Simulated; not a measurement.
# RbW3: one candidate structure, part 3 of 4

Where does RbW3 go from the start given, Cu3Pd type (P4/mmm, No. 123)?

DFT PBE, scalar-relativistic, plane waves, PAW. The steps go on from the part before.

**4. Coarse relaxation (candidate A)**

Contents of input.yaml:

```yaml
crystal:
  lattice:
    - [5.1829221581, 0.0, 0.0]
    - [0.0, 5.1829221581, 0.0]
    - [0.0, 0.0, 2.8022183503]
  atoms:
    - { symbol: Rb, position: [0.0, 0.0, 0.0] }
    - { symbol: W, position: [0.0, 0.5, 0.5] }
    - { symbol: W, position: [0.5, 0.0, 0.5] }
    - { symbol: W, position: [0.5, 0.5, 0.0] }
basis:
  ecutwfc: 420
kpoints:
  mp_grid: { grid: [4, 4, 6] }
hamiltonian:
  xc: pbe
scf:
  occupations: { method: gaussian, width: 0.1 }
  lower_state_search: "off"
output:
  forces: true
  stress: true
  eigenvalues: true
relax:
  adjacent_minimum: "off"
  f_tol: 0.04
  max_steps: 70
  cell: { stress_tol: 0.4 }
```

Started as:

```
$ dft run input.yaml --threads 1 --pin off --max-ram 2560MiB --backend cpu --events-out ev --progress --plain --runs-dir out
```

Output:

```text
Warning: RAYON_NUM_THREADS=1 ignored (pool sized by the plan → 1); use --threads N
Engine: dft, aarch64-unknown-linux-gnu
Pseudopotentials: kind: paw
Pseudopotential: Rb, paw, valence charge 9, recommended cutoff 420 eV (normal), Rb.paw
Pseudopotential: W, paw, valence charge 14, recommended cutoff 420 eV (normal), W.paw
Functional definition: PBE
  parameter kappa = 0.804
  parameter beta = 0.06672455060314922
  exchange = pbe_x(kappa = kappa, mu = beta*pi^2/3)
  correlation = pbe_c(beta = beta)
Crystal: 4 atoms, lattice volume = 75.275 Å³
Basis set: ecut = 420 eV, 1481 PW (Γ), exchange–correlation on 72×72×40 points (8 copies of the dense FFT grid, shifted against one another)
Bands: 31, of which v1, the nominal top of the filled ones, is band 26 counted from 1 (25 counted from 0)
Symmetry: 16 space group operations
Space group: P4/mmm (ITA 123), of the structure as read, at distance tolerance 4.2e-5 Å
k-points: 24 of 96
Non-local potential: Rb, projectors of the file, l = 0: 3, l = 1: 2, l = 2: 2
Non-local potential: W, projectors of the file, l = 0: 3, l = 1: 2, l = 2: 2, l = 3: 1
PAW form: soft (Blöchl's): semilocal exchange-correlation on the pseudo side does not see the compensation charge
PAW one-centre angular grid: Rb, 110 points (default); XC on 64 Gauss nodes
PAW one-centre angular grid: W, 590 points (default); XC on 64 Gauss nodes
Initial density: superposition of atomic densities (neutral atoms: chi_scale 0, normalization atom), corrected by the library's trained network
Initial wavefunctions: pseudopotential atomic-orbital guess
Functional: x = pbe(κ = 0.804, μ = 0.2195149727645171), c = pbe(β = 0.06672455060314922)
SCF iter   1: F=—  HF=-34413.329380 eV  |F-HF|=—  |Δ(HF+E_count)|=         —  Δρ=1.27e-2  dr2=1.94e-1  ethr=1.77e-3  ⟨swp⟩=5.2  Hψ=3174  notcnv=0
preconditioner: auto → Kerker (q_TF=auto, 2.557 Å⁻¹)  [metal: Δε(μ)=0.035 eV  Ē_g=5.914 eV  σ=0.100 eV  W_gap=0.20  n_scr=22 (ndim 8)  ℏωp=21.4 eV  f_vac=0.000  D(μ)=4.93/eV (n_scr^D=50)]
SCF iter   2: F=—  HF=-34413.304049 eV  |F-HF|=—  |Δ(HF+E_count)|=   2.53e-2  Δρ=6.57e-3  dr2=5.19e-2  ethr=3.80e-4  ⟨swp⟩=1.3  Hψ=951  notcnv=0  defer=5
SCF iter   3: F=—  HF=-34413.292603 eV  |F-HF|=—  |Δ(HF+E_count)|=   1.14e-2  Δρ=1.47e-3  dr2=4.12e-3  ethr=1.02e-4  ⟨swp⟩=2.0  Hψ=879  notcnv=0  defer=5
SCF iter   4: F=—  HF=-34413.291588 eV  |F-HF|=—  |Δ(HF+E_count)|=   1.02e-3  Δρ=3.47e-4  dr2=1.44e-4  ethr=8.08e-6  ⟨swp⟩=2.0  Hψ=878  notcnv=0  defer=5
SCF iter   5: F=—  HF=-34413.291566 eV  |F-HF|=—  |Δ(HF+E_count)|=   2.20e-5  Δρ=7.86e-5  dr2=3.29e-6  ethr=2.83e-7  ⟨swp⟩=2.0  Hψ=1023  notcnv=0  defer=5
SCF iter   6: F=—  HF=-34413.291475 eV  |F-HF|=—  |Δ(HF+E_count)|=   9.17e-5  Δρ=1.53e-5  dr2=1.19e-7  ethr=6.46e-9  ⟨swp⟩=2.0  Hψ=1061  notcnv=0  defer=7
SCF iter   7: F=-34413.291475 eV  HF=-34413.291475 eV  |F-HF|=1.14e-9  |Δ(HF+E_count)|=   4.35e-8  Δρ=2.71e-6  dr2=5.30e-9  ethr=1.96e-10  ⟨swp⟩=7.7  Hψ=2974  notcnv=0
SCF 1 converged in 7 iterations: F = -34413.291475 eV  dr2 = 5.30e-9
relax step   1: F+E_penalty+E_count = -34413.29147459 eV  Δ(F+E_penalty+E_count) = +0.000e0 eV  max|allowed force component| = 1.262e-28 eV/Å  Δτ_max = 0.0000 Å  P = -0.218 GPa  Ω = 75.275 Å³  (7 SCF iters, dr2 threshold 1.00e-7 eV, accepted)
Crystal: 4 atoms, lattice volume = 75.393 Å³
Basis set: ecut = 420 eV, 1473 PW (Γ), exchange–correlation on 72×72×40 points (8 copies of the dense FFT grid, shifted against one another)
Initial density: handed on by an earlier stage of this run
Initial wavefunctions: those handed on with the density
iter 1 solved again at ethr=2.05e-5 eV; its pass at ethr=3.10e-3 eV (dr2=1.04e-2 eV) is discarded
SCF iter   1: F=—  HF=-34413.303711 eV  |F-HF|=—  |Δ(HF+E_count)|=         —  Δρ=2.69e-3  dr2=1.07e-2  ethr=2.05e-5  ⟨swp⟩=2.2  Hψ=3851  notcnv=0
preconditioner: auto → Kerker (q_TF=auto, 2.556 Å⁻¹)  [metal: Δε(μ)=0.022 eV  Ē_g=5.844 eV  σ=0.100 eV  W_gap=0.12  n_scr=14 (ndim 8)  ℏωp=21.4 eV  f_vac=0.000  D(μ)=4.42/eV (n_scr^D=38)]
SCF iter   2: F=—  HF=-34413.302381 eV  |F-HF|=—  |Δ(HF+E_count)|=   1.33e-3  Δρ=1.46e-3  dr2=3.13e-3  ethr=2.05e-5  ⟨swp⟩=1.0  Hψ=744  notcnv=0
SCF iter   3: F=—  HF=-34413.301675 eV  |F-HF|=—  |Δ(HF+E_count)|=   7.06e-4  Δρ=2.75e-4  dr2=1.19e-4  ethr=6.13e-6  ⟨swp⟩=2.0  Hψ=880  notcnv=0
SCF iter   4: F=—  HF=-34413.301542 eV  |F-HF|=—  |Δ(HF+E_count)|=   1.34e-4  Δρ=8.63e-5  dr2=6.39e-6  ethr=2.33e-7  ⟨swp⟩=2.0  Hψ=1026  notcnv=0
iter 5 did not close the SCF: its close was put off for the readings that it lacked (scf_convergence_deferred on its scf_iter line)
SCF iter   5: F=-34413.301541 eV  HF=-34413.301541 eV  |F-HF|=1.71e-8  |Δ(HF+E_count)|=   8.08e-7  Δρ=1.38e-5  dr2=1.32e-7  ethr=1.25e-8  ⟨swp⟩=2.0  Hψ=1028  notcnv=0
SCF iter   6: F=-34413.301541 eV  HF=-34413.301541 eV  |F-HF|=9.68e-10  |Δ(HF+E_count)|=   2.12e-8  Δρ=2.71e-6  dr2=4.51e-9  ethr=2.58e-10  ⟨swp⟩=3.0  Hψ=2684  notcnv=0
SCF 2 converged in 6 iterations: F = -34413.301541 eV  dr2 = 4.51e-9
relax step   2: F+E_penalty+E_count = -34413.30154097 eV  Δ(F+E_penalty+E_count) = -1.007e-2 eV  max|allowed force component| = 2.643e-29 eV/Å  Δτ_max = 0.0000 Å  P = +0.310 GPa  Ω = 75.393 Å³  energy of the carried Pulay correction = -3.378e-5 eV  (6 SCF iters, dr2 threshold 4.00e-7 eV, accepted)
Crystal: 4 atoms, lattice volume = 76.580 Å³
Basis set: ecut = 420 eV, 1489 PW (Γ), exchange–correlation on 72×72×40 points (8 copies of the dense FFT grid, shifted against one another)
iter 1 solved again at ethr=6.64e-6 eV; its pass at ethr=3.10e-3 eV (dr2=3.39e-3 eV) is discarded
SCF iter   1: F=—  HF=-34413.298921 eV  |F-HF|=—  |Δ(HF+E_count)|=         —  Δρ=1.82e-3  dr2=3.40e-3  ethr=6.64e-6  ⟨swp⟩=2.0  Hψ=4079  notcnv=0
preconditioner: auto → Kerker (q_TF=auto, 2.550 Å⁻¹)  [metal: Δε(μ)=0.031 eV  Ē_g=5.795 eV  σ=0.100 eV  W_gap=0.17  n_scr=14 (ndim 8)  ℏωp=21.2 eV  f_vac=0.000  D(μ)=4.89/eV (n_scr^D=50)]
SCF iter   2: F=—  HF=-34413.298414 eV  |F-HF|=—  |Δ(HF+E_count)|=   5.07e-4  Δρ=9.83e-4  dr2=1.12e-3  ethr=6.64e-6  ⟨swp⟩=1.0  Hψ=744  notcnv=0
SCF iter   3: F=—  HF=-34413.298129 eV  |F-HF|=—  |Δ(HF+E_count)|=   2.85e-4  Δρ=1.82e-4  dr2=4.62e-5  ethr=2.20e-6  ⟨swp⟩=2.0  Hψ=1002  notcnv=0
SCF iter   4: F=—  HF=-34413.298016 eV  |F-HF|=—  |Δ(HF+E_count)|=   1.13e-4  Δρ=5.58e-5  dr2=2.52e-6  ethr=9.06e-8  ⟨swp⟩=2.0  Hψ=1053  notcnv=0
iter 5 did not close the SCF: its close was put off for the readings that it lacked (scf_convergence_deferred on its scf_iter line)
SCF iter   5: F=-34413.298016 eV  HF=-34413.298016 eV  |F-HF|=2.60e-8  |Δ(HF+E_count)|=   3.74e-7  Δρ=1.01e-5  dr2=9.45e-8  ethr=4.94e-9  ⟨swp⟩=2.1  Hψ=1054  notcnv=0
SCF iter   6: F=-34413.298016 eV  HF=-34413.298016 eV  |F-HF|=3.49e-10  |Δ(HF+E_count)|=   9.17e-9  Δρ=2.03e-6  dr2=2.80e-9  ethr=1.85e-10  ⟨swp⟩=2.4  Hψ=2448  notcnv=0
SCF 3 converged in 6 iterations: F = -34413.298016 eV  dr2 = 2.80e-9
relax step   3: F+E_penalty+E_count = -34413.29801557 eV  Δ(F+E_penalty+E_count) = +3.525e-3 eV  max|allowed force component| = 1.341e-28 eV/Å  Δτ_max = 0.0000 Å  P = -1.377 GPa  Ω = 76.580 Å³  energy of the carried Pulay correction = -3.083e-4 eV  (6 SCF iters, dr2 threshold 4.00e-7 eV, rejected (line search))
Crystal: 4 atoms, lattice volume = 75.726 Å³
iter 1 solved again at ethr=1.14e-6 eV; its pass at ethr=3.10e-3 eV (dr2=5.83e-4 eV) is discarded
SCF iter   1: F=—  HF=-34413.302224 eV  |F-HF|=—  |Δ(HF+E_count)|=         —  Δρ=8.29e-4  dr2=5.82e-4  ethr=1.14e-6  ⟨swp⟩=2.5  Hψ=4104  notcnv=0
preconditioner: auto → Kerker (q_TF=auto, 2.554 Å⁻¹)  [metal: Δε(μ)=0.026 eV  Ē_g=5.825 eV  σ=0.100 eV  W_gap=0.15  n_scr=14 (ndim 8)  ℏωp=21.3 eV  f_vac=0.000  D(μ)=4.33/eV (n_scr^D=38)]
SCF iter   2: F=—  HF=-34413.302131 eV  |F-HF|=—  |Δ(HF+E_count)|=   9.31e-5  Δρ=4.56e-4  dr2=2.04e-4  ethr=1.14e-6  ⟨swp⟩=1.0  Hψ=744  notcnv=0
SCF iter   3: F=—  HF=-34413.302077 eV  |F-HF|=—  |Δ(HF+E_count)|=   5.45e-5  Δρ=7.45e-5  dr2=6.77e-6  ethr=3.99e-7  ⟨swp⟩=2.0  Hψ=1028  notcnv=0
SCF iter   4: F=—  HF=-34413.301974 eV  |F-HF|=—  |Δ(HF+E_count)|=   1.03e-4  Δρ=1.85e-5  dr2=2.18e-7  ethr=1.33e-8  ⟨swp⟩=2.0  Hψ=1061  notcnv=0
SCF iter   5: F=—  HF=-34413.301974 eV  |F-HF|=—  |Δ(HF+E_count)|=   2.11e-7  Δρ=3.46e-6  dr2=1.64e-8  ethr=4.28e-10  ⟨swp⟩=2.0  Hψ=972  notcnv=0
SCF iter   6: F=-34413.301974 eV  HF=-34413.301974 eV  |F-HF|=6.55e-11  |Δ(HF+E_count)|=   1.60e-9  Δρ=7.90e-7  dr2=4.45e-10  ethr=5.02e-12  ⟨swp⟩=5.3  Hψ=2772  notcnv=0
SCF 4 converged in 6 iterations: F = -34413.301974 eV  dr2 = 4.45e-10
relax step   4: F+E_penalty+E_count = -34413.30197385 eV  Δ(F+E_penalty+E_count) = -4.329e-4 eV  max|allowed force component| = 2.643e-29 eV/Å  Δτ_max = 0.0000 Å  P = -0.003 GPa  Ω = 75.726 Å³  energy of the carried Pulay correction = -1.128e-4 eV  (6 SCF iters, accepted)
Initial wavefunctions: pseudopotential atomic-orbital guess (no wavefunctions were taken with the density)
iter 1 solved again at ethr=1.88e-7 eV; its pass at ethr=3.10e-3 eV (dr2=9.57e-5 eV) is discarded
SCF iter   1: F=—  HF=-34413.302166 eV  |F-HF|=—  |Δ(HF+E_count)|=         —  Δρ=1.12e-4  dr2=3.27e-7  ethr=1.88e-7  ⟨swp⟩=3.2  Hψ=5142  notcnv=0
preconditioner: auto → Kerker (q_TF=auto, 2.554 Å⁻¹)  [metal: Δε(μ)=0.025 eV  Ē_g=5.830 eV  σ=0.100 eV  W_gap=0.14  n_scr=14 (ndim 8)  ℏωp=21.3 eV  f_vac=0.000  D(μ)=4.34/eV (n_scr^D=38)]
SCF iter   2: F=—  HF=-34413.302088 eV  |F-HF|=—  |Δ(HF+E_count)|=   7.81e-5  Δρ=5.71e-5  dr2=8.61e-8  ethr=6.42e-10  ⟨swp⟩=2.2  Hψ=1362  notcnv=0
iter 3 did not close the SCF: its close was put off for the readings that it lacked (scf_convergence_deferred on its scf_iter line)
SCF iter   3: F=-34413.302095 eV  HF=-34413.302095 eV  |F-HF|=9.39e-10  |Δ(HF+E_count)|=   6.74e-6  Δρ=1.69e-6  dr2=9.65e-10  ethr=1.69e-10  ⟨swp⟩=2.1  Hψ=1329  notcnv=0
iter 4 did not close the SCF: its close was put off for the readings that it lacked (scf_convergence_deferred on its scf_iter line)
SCF iter   4: F=-34413.302095 eV  HF=-34413.302095 eV  |F-HF|=1.24e-10  |Δ(HF+E_count)|=   1.25e-9  Δρ=6.39e-7  dr2=1.15e-10  ethr=1.89e-12  ⟨swp⟩=1.8  Hψ=822  notcnv=0
iter 5 did not close the SCF: its close was put off for the readings that it lacked (scf_convergence_deferred on its scf_iter line)
SCF iter   5: F=-34413.302095 eV  HF=-34413.302095 eV  |F-HF|=0.00e0  |Δ(HF+E_count)|=  1.53e-10  Δρ=1.22e-7  dr2=5.91e-12  ethr=1.00e-12  ⟨swp⟩=1.8  Hψ=762  notcnv=0
SCF iter   6: F=-34413.302095 eV  HF=-34413.302095 eV  |F-HF|=7.28e-12  |Δ(HF+E_count)|=  7.28e-12  Δρ=2.80e-8  dr2=5.54e-13  ethr=1.00e-12  ⟨swp⟩=1.5  Hψ=1620  notcnv=0
SCF 5 converged in 6 iterations: F = -34413.302095 eV  dr2 = 5.54e-13
relax step   5: F+E_penalty+E_count = -34413.30209502 eV  Δ(F+E_penalty+E_count) = -1.212e-4 eV  max|allowed force component| = 1.972e-29 eV/Å  Δτ_max = 0.0000 Å  P = -0.003 GPa  Ω = 75.726 Å³  stress off target by 1.50e-1 GPa  SCF on the basis re-selected at this cell (its energy is not comparable with the rows above)  (6 SCF iters)
basis re-selected at this cell: Δ(F+E_penalty+E_count) = -1.212e-4 eV, ΔP = -0.000 GPa vs the last step (what re-selecting the basis moved, of the pressure what is left beyond the Pulay correction that the steps carried, after the strain that the cell walked since its last selection, with what the two solves' SCF thresholds leave and, on support functions, any second-order correction that the steps lacked; it is no measure of the basis error at this ecutwfc). This SCF's stress stands 1.50e-1 GPa from its target on what of the cell is left free (relax.cell.stress_tol is 4.00e-1 GPa) and its largest allowed force component is 1.97e-29 eV/Å (relax.f_tol is 4.00e-2 eV/Å): within both
SCF converged after 6 iterations
Free energy (F): -34413.302095 eV
Harris-Foulkes:  -34413.302095 eV  (|F-HF|=7.28e-12)
Internal energy: -34413.280372 eV  (E = F + TS)
E sigma→0 (E₀):  -34413.291234 eV
Entropy (-TS):   -0.021723 eV (-5.431 meV/atom)
Fermi energy:    17.235956 eV
--- Per-component energies (eV) ---
  E_band       = -415.397230
  E_kinetic    = 1539.102492
  E_local      = -2719.878473  (includes V_loc(G=0)·N_el)
  E_nonlocal   = 180.897722
  E_hartree    = 922.650490
  E_xc         = -927.770045
  E_vxc        = -849.011839  (∫ρ·V_xc dr)
  E_paw        = -28305.840360  (= ΣΔE_a)
  E_vpaw       = -411.807933  (= ΣTr[D̂ρ^β])
  E_aug_tail   = -0.000182  (compensation charges beyond the density's cutoff)
  E_ewald      = -5102.442017
  E_smearing   = -0.021723  (= −TS)
  E_closure    = -0.000000  (closes the sum)
  Σ components = -34413.302095   (vs F -34413.302095, Δ=0.00e0)
--- Forces (eV/Å), atoms counted from 1 ---
  atom   1  Rb     0.00000000    -0.00000000     0.00000000
  atom   2  W      0.00000000    -0.00000000     0.00000000
  atom   3  W      0.00000000     0.00000000     0.00000000
  atom   4  W      0.00000000     0.00000000     0.00000000
  max |Σ_I F_I| component: 3.00e-29 eV/Å
--- Stress (GPa, compression-positive) ---
       -0.079089       0.000000       0.000000
        0.000000      -0.079089       0.000000
        0.000000       0.000000       0.150292
  P = ⅓ Tr σ = -0.0026 GPa (-0.026 kbar)
--- Band table (eV; the first three rows and the last of 24) ---
  k-point 0: bands = ["-56.6442", "-56.6327", "-56.5449", "-21.1407", "-21.1407", "-21.0353", "-21.0353", "-20.4956", "-20.4956", "-20.4037", "-20.3558", "-20.2120", "-10.4088", "5.2249", "5.2249", "8.2885", "9.8521", "12.1870", "12.9350", "13.1831", "15.3674", "15.5014", "16.6587", "17.0415", "18.0597", "18.0597", "18.2472", "18.2472", "18.5373", "19.4067", "19.4067"]
  k-point 1: bands = ["-56.6282", "-56.6190", "-56.5335", "-21.0846", "-21.0846", "-21.0050", "-21.0050", "-20.6121", "-20.5727", "-20.5152", "-20.5152", "-20.4375", "-10.1739", "5.3866", "5.3866", "6.5914", "10.7370", "13.2581", "13.6156", "14.0482", "16.0326", "16.2747", "17.0591", "17.0591", "17.1072", "17.1072", "17.4692", "17.4867", "18.3303", "18.3303", "18.6857"]
  k-point 2: bands = ["-56.5956", "-56.5913", "-56.5112", "-21.0103", "-20.9912", "-20.9912", "-20.9891", "-20.8934", "-20.8934", "-20.8716", "-20.5855", "-20.5855", "-9.6484", "4.0902", "5.7276", "5.7276", "12.8145", "14.8381", "15.4339", "15.5285", "15.5285", "15.6130", "15.6130", "16.0074", "16.9416", "16.9416", "17.3922", "17.4044", "18.6611", "18.8699", "19.0009"]
  k-point 23: bands = ["-56.5782", "-56.5782", "-56.5002", "-21.2541", "-21.2541", "-21.2208", "-20.9805", "-20.9396", "-20.7149", "-20.6422", "-20.6422", "-20.6053", "-9.3761", "3.2609", "6.1947", "6.1947", "12.6506", "12.9221", "12.9221", "13.9475", "14.0540", "15.0147", "15.3664", "15.3664", "18.8336", "18.8336", "18.8664", "19.0738", "20.4205", "20.4205", "21.5779"]
--- Relaxed structure (4 steps of the walk, 3 accepted, 1 SCFs on fresh bases) ---
  F+E_penalty+E_count = -34413.30209502 eV   max|allowed force component| = 1.972e-29 eV/Å   (the final SCF, on the basis selected at the relaxed cell)
  cell:  # Å, volume = 75.7263 Å³
    - [5.245483099976238, 2.3640939058958043e-34, 0.0]
    - [2.3640939058958043e-34, 5.245483099976238, 0.0]
    - [0.0, 0.0, 2.752174213600218]
  atoms:
    - { symbol: Rb, position: [-2.793060070900869e-35, 2.7855756224770175e-35, 0.0] }
    - { symbol: W, position: [4.650564088820327e-35, 0.5, 0.5] }
    - { symbol: W, position: [0.5, -4.6435332433312533e-35, 0.5] }
    - { symbol: W, position: [0.5, 0.5, 0.0] }
```

It took 13 s on 1 thread of Arm Neoverse V2, shared host; peak memory 0.35 GiB.

Relaxation path:

```
step  E - E(step 1) (eV/cell)  largest force component (eV/Å)  pressure (GPa)  volume (Å³)
   1                   0.0000                          0.0000           -0.22        75.28
   2                  -0.0101                          0.0000            0.31        75.39
   3                  -0.0065                          0.0000           -1.38        76.58
   4                  -0.0105                          0.0000            0.00        75.73
   5                  -0.0106                          0.0000            0.00        75.73
```

Step 1 is the start. Step 5 repeats the geometry before it on a plane-wave basis chosen anew for that cell, so its energy need not be comparable with the rows above. Step 3 was tried and not accepted.

|  | before | after | change |
| --- | --- | --- | --- |
| a (Å) | 5.183 | 5.245 | +1.2 % |
| b (Å) | 5.183 | 5.245 | +1.2 % |
| c (Å) | 2.802 | 2.752 | -1.8 % |
| volume (Å³/atom) | 18.82 | 18.93 | +0.6 % |
| shortest distance (Å) | 2.802 | 2.752 | -1.8 % |
| space group (0.01 Å) | P4/mmm | P4/mmm | same |

Forces and stress were held to the start's 16 operations: a distortion of lower symmetry was not tested.

(Continued in part 4 of 4.)
